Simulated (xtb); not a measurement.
# CH6AuN (SMILES [CH3][Au-][NH3+]): GFN2-xTB

Wanted: a geometry optimisation of CH6AuN. 

The results are computed with xtb 6.7.1.

2 further runs of the same task are left out: 2 set aside as unsound or not needed.

### 1 The structure to begin with

CH6AuN has 9 atoms, charge 0, and is taken as a singlet. SMILES: `[CH3][Au-][NH3+]`. The coordinates come from a PBE0-D4/def2-TZVP relaxation. The run starts from this shape.

Bond lengths: C1–Au2 2.019 Å, Au2–N3 2.166 Å, C1–H4 1.094 Å, C1–H5 1.094 Å, C1–H6 1.094 Å, N3–H7 1.014 Å, N3–H8 1.014 Å, N3–H9 1.014 Å. Some angles: C1–Au2–N3 180.0°, Au2–C1–H4 110.6°, Au2–C1–H5 110.6°, Au2–C1–H6 110.6°, Au2–N3–H7 110.8°, Au2–N3–H8 110.8°, Au2–N3–H9 110.8°, H4–C1–H5 108.4°, H4–C1–H6 108.4°, H5–C1–H6 108.4°.

### 2 A geometry optimisation at GFN2-xTB

Input file in.coord:

```
$coord angs
    -1.0295000     1.4384000    -1.0733000  C
    -0.0190000     0.0351000    -0.0318000  Au
     1.0652000    -1.4710000     1.0861000  N
    -1.9136000     1.0028000    -1.5472000  H
    -0.3959000     1.8671000    -1.8548000  H
    -1.3558000     2.2465000    -0.4127000  H
     1.9982000    -1.5971000     0.7101000  H
     0.5866000    -2.3640000     1.0463000  H
     1.1522000    -1.2041000     2.0604000  H
$end
```

Command:

```
$ xtb in.coord --cma --opt sloppy --gfn 2 > in.out
```

Standard output:

```text
* xtb version 6.7.1
[...]
          :  # basis functions                  24          :
[...]
          :  # electrons                        26          :
[...]
          :  Hamiltonian                  GFN2-xTB          :
[...]
          :  net charge                          0          :
          :  unpaired electrons                  0          :
[...]
   *** convergence criteria satisfied after 9 iterations ***
[...]
   *** GEOMETRY OPTIMIZATION CONVERGED AFTER 4 ITERATIONS ***
[...]
   *** convergence criteria satisfied after 3 iterations ***
[...]
         ::                     SUMMARY                     ::
         :::::::::::::::::::::::::::::::::::::::::::::::::::::
         :: total energy             -11.949866297768 Eh    ::
         :: gradient norm              0.000291568988 Eh/a0 ::
         :: HOMO-LUMO gap              6.564254976495 eV    ::
         ::.................................................::
         :: SCC energy               -12.063163225727 Eh    ::
         :: -> isotropic ES            0.024168343379 Eh    ::
         :: -> anisotropic ES          0.005202352604 Eh    ::
         :: -> anisotropic XC          0.006484638231 Eh    ::
         :: -> dispersion             -0.003533752676 Eh    ::
         :: repulsion energy           0.113296927959 Eh    ::
         :: add. restraining           0.000000000000 Eh    ::
         :: total charge              -0.000000000000 e     ::
         :::::::::::::::::::::::::::::::::::::::::::::::::::::
[...]
        13        2.0000           -0.3235425              -8.8040 (HOMO)
        14                         -0.0823106              -2.2398 (LUMO)
[...]
     #   Z          covCN         q      C6AA      α(0)
     1   6 C        3.730    -0.199    24.534     7.070
     2  79 Au       1.706     0.060   290.083    32.626
     3   7 N        3.330    -0.337    28.664     7.952
     4   1 H        0.925    -0.021     3.455     2.907
     5   1 H        0.925    -0.021     3.455     2.907
     6   1 H        0.925    -0.021     3.455     2.907
     7   1 H        0.860     0.180     1.213     1.725
     8   1 H        0.860     0.180     1.213     1.725
     9   1 H        0.860     0.180     1.213     1.725
[...]
     #   Z sym  total        # sym  WBO       # sym  WBO       # sym  WBO
 ---------------------------------------------------------------------------
     1   6 C    3.938 --     4 H    1.000     6 H    1.000     5 H    1.000
                             2 Au   0.872
     2  79 Au   1.195 --     1 C    0.872     3 N    0.325
     3   7 N    3.286 --     9 H    0.965     8 H    0.965     7 H    0.965
                             2 Au   0.325
     4   1 H    0.999 --     1 C    1.000
     5   1 H    0.999 --     1 C    1.000
     6   1 H    0.999 --     1 C    1.000
     7   1 H    0.967 --     3 N    0.965
     8   1 H    0.967 --     3 N    0.965
     9   1 H    0.967 --     3 N    0.965
 ---------------------------------------------------------------------------
[...]
molecular dipole:
                 x           y           z       tot (Debye)
 q only:        2.278      -0.000      -0.000
   full:        2.761      -0.000      -0.000       7.019
molecular quadrupole (traceless):
[...]
          | TOTAL ENERGY              -11.949866297768 Eh   |
          | GRADIENT NORM               0.000291568988 Eh/α |
          | HOMO-LUMO GAP               6.564254976495 eV   |
           -------------------------------------------------
[...]
```

Standard error:

```text
normal termination of xtb
```

Wall time 0.042 s (1 thread of Intel Xeon 6975P-C (Granite Rapids), shared host).

Step by step:

| step | energy from the first frame kept (eV) |
| --- | --- |
| 0 | 0.0000 |
| 1 | -0.0295 |
| 2 | -0.0336 |
| 3 | -0.0351 |

After the run. Bond lengths: C1–Au2 2.040 Å, Au2–N3 2.237 Å, C1–H4 1.087 Å, C1–H5 1.087 Å, C1–H6 1.087 Å, N3–H7 1.013 Å, N3–H8 1.013 Å, N3–H9 1.013 Å. Some angles: C1–Au2–N3 180.0°, Au2–C1–H4 112.4°, Au2–C1–H5 112.4°, Au2–C1–H6 112.4°, Au2–N3–H7 110.1°, Au2–N3–H8 110.1°, Au2–N3–H9 110.1°, H4–C1–H5 106.3°, H4–C1–H6 106.3°, H5–C1–H6 106.3°.

### 3 What came out

At GFN2-xTB:

| quantity | value |
| --- | --- |
| total energy at the end | -11.94987 Eh |
| dipole moment | 7.02 D |
| HOMO energy | -8.80 eV |
| LUMO energy | -2.24 eV |
| HOMO–LUMO gap | 6.56 eV |
| dispersion energy | -9.28 kJ/mol |
| mean polarisability (D4 model) | 61.5 bohr³ |

In words: At the final geometry: Bond lengths: C1–Au2 2.040 Å, Au2–N3 2.237 Å, C1–H4 1.087 Å, C1–H5 1.087 Å, C1–H6 1.087 Å, N3–H7 1.013 Å, N3–H8 1.013 Å, N3–H9 1.013 Å. Some angles: C1–Au2–N3 180.0°, Au2–C1–H4 112.4°, Au2–C1–H5 112.4°, Au2–C1–H6 112.4°, Au2–N3–H7 110.1°, Au2–N3–H8 110.1°, Au2–N3–H9 110.1°, H4–C1–H5 106.3°, H4–C1–H6 106.3°, H5–C1–H6 106.3°. The optimisation took 4 steps and changed the energy by -0.035 eV.
